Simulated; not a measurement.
# CaGa2P2: one candidate structure, part 2 of 2

Where does CaGa2P2 go from the start given, ThCr2Si2 type (I4/mmm, No. 139)?

DFT PBE, scalar-relativistic, plane waves, PAW. Earlier steps stand in the parts before.

## (4) Changed: mp_grid.grid [10, 10, 10], mixing.algorithm msr1, mixing.beta 0.1, mixing.ndim 4

input.yaml reads:

```yaml
crystal:
  lattice:
    - [-2.2450702506, 2.2450702506, 5.2635350771]
    - [2.2450702506, -2.2450702506, 5.2635350771]
    - [2.2450702506, 2.2450702506, -5.2635350771]
  atoms:
    - { symbol: Ca, position: [0.0, 0.0, 0.0] }
    - { symbol: Ga, position: [0.25, 0.75, 0.5] }
    - { symbol: Ga, position: [0.75, 0.25, 0.5] }
    - { symbol: P, position: [0.6446172898, 0.6446172898, 0.0] }
    - { symbol: P, position: [0.3553827102, 0.3553827102, 0.0] }
basis:
  ecutwfc: 420
kpoints:
  mp_grid: { grid: [10, 10, 10] }
hamiltonian:
  xc: pbe
scf:
  occupations: { method: gaussian, width: 0.1 }
  mixing: { algorithm: msr1, beta: 0.1, ndim: 4 }
output:
  forces: true
  eigenvalues: true
  stress: true
```

Command:

```
$ dft run input.yaml --threads 1 --pin off --max-ram 2560MiB --backend cpu --events-out ev --progress --plain --runs-dir out
```

What it wrote (excerpt; [...] marks lines left out):

```text
Warning: RAYON_NUM_THREADS=1 ignored (pool sized by the plan → 1); use --threads N
[...]
Pseudopotentials: kind: paw
Pseudopotential: Ca, paw, valence charge 10, recommended cutoff 420 eV (normal), Ca.paw
Pseudopotential: Ga, paw, valence charge 13, recommended cutoff 420 eV (normal), Ga.paw
Pseudopotential: P, paw, valence charge 5, recommended cutoff 420 eV (normal), P.paw
Functional definition: PBE
[...]
Crystal: 5 atoms, lattice volume = 106.120 Å³
Basis set: ecut = 420 eV, 2081 PW (Γ), exchange–correlation on 90×90×90 points (8 copies of the dense FFT grid, shifted against one another)
Bands: 28, of which v1, the nominal top of the filled ones, is band 23 counted from 1 (22 counted from 0)
Symmetry: 16 space group operations
Space group: I4/mmm (ITA 139), of the structure as read, at distance tolerance 4.7e-5 Å
k-points: 102 of 1000
[...]
SCF iter   1: F=—  HF=-10895.544408 eV  |F-HF|=—  |Δ(HF+E_count)|=         —  Δρ=2.28e-3  dr2=1.18e-2  ethr=1.77e-3  ⟨swp⟩=9.4  Hψ=15453  notcnv=0
[...]
SCF iter   9: F=-10895.543236 eV  HF=-10895.543236 eV  |F-HF|=1.54e-9  |Δ(HF+E_count)|=   5.92e-8  Δρ=4.71e-6  dr2=2.01e-8  ethr=2.17e-10  ⟨swp⟩=9.0  Hψ=13463  notcnv=0
[...]
SCF converged after 9 iterations
Free energy (F): -10895.543236 eV
[...]
E sigma→0 (E₀):  -10895.537797 eV
Entropy (-TS):   -0.010877 eV (-2.175 meV/atom)
Fermi energy:    8.698040 eV
[...]
--- Forces (eV/Å), atoms counted from 1 ---
  atom   1  Ca     0.00000000     0.00000000    -0.00000000
  atom   2  Ga    -0.00000000    -0.00000000     0.00000000
  atom   3  Ga    -0.00000000    -0.00000000     0.00000000
  atom   4  P     -0.00000000     0.00000000    -0.01922044
  atom   5  P     -0.00000000     0.00000000     0.01922044
[...]
--- Stress (GPa, compression-positive) ---
        0.088729       0.000000       0.000000
        0.000000       0.088729      -0.000000
        0.000000       0.000000      -0.101595
  P = ⅓ Tr σ = 0.0253 GPa (0.253 kbar)
--- Band table (eV; the first three rows and the last of 102) ---
[... band rows left out ...]
[...]
```

It took 17 s on 1 thread of Arm Neoverse V2, shared host; peak memory 0.53 GiB.

| run | ending | energy change | pressure (GPa) | gap (eV) | force (eV/Å) | cycles | time |
| --- | --- | --- | --- | --- | --- | --- | --- |
| step 3 | converged | 0 | 0.0 | 0.00 | 0.01 | - | 7.4 min |
| variant | converged | +1.4 meV/atom | 0.0 | 0.00 | 0.02 | 9 | 17 s |

Changing the k-point mesh and mixing moves the energy by +1.4 meV/atom. The energy is not variational in the mesh, so the sign tells nothing. Mixing and thresholds change the path, not the converged energy, so the shift is the mesh's.

## (5) Results

The summary covers parts 1 to 2. Changes of volume or cell count from the first structure of part 1.

Formation energies count from the elements, computed with the same settings in runs not shown here.

| quantity | value |
| --- | --- |
| cell (conventional) | a = 4.490 Å, b = 4.490 Å, c = 10.527 Å, α = 90.00°, β = 90.00°, γ = 90.00° |
| space group | I4/mmm (No. 139) |
| volume | 21.22 Å³/atom |
| gap on the mesh | none (metal) |
| formation energy from the elements | -0.259 eV/atom |

**Reading.** The space group stayed I4/mmm, and from the first guess the volume went from 20.76 to 21.22 Å³/atom. With -0.26 eV/atom it lies under the elements, which doesn't yet make it stable against other compounds of them.
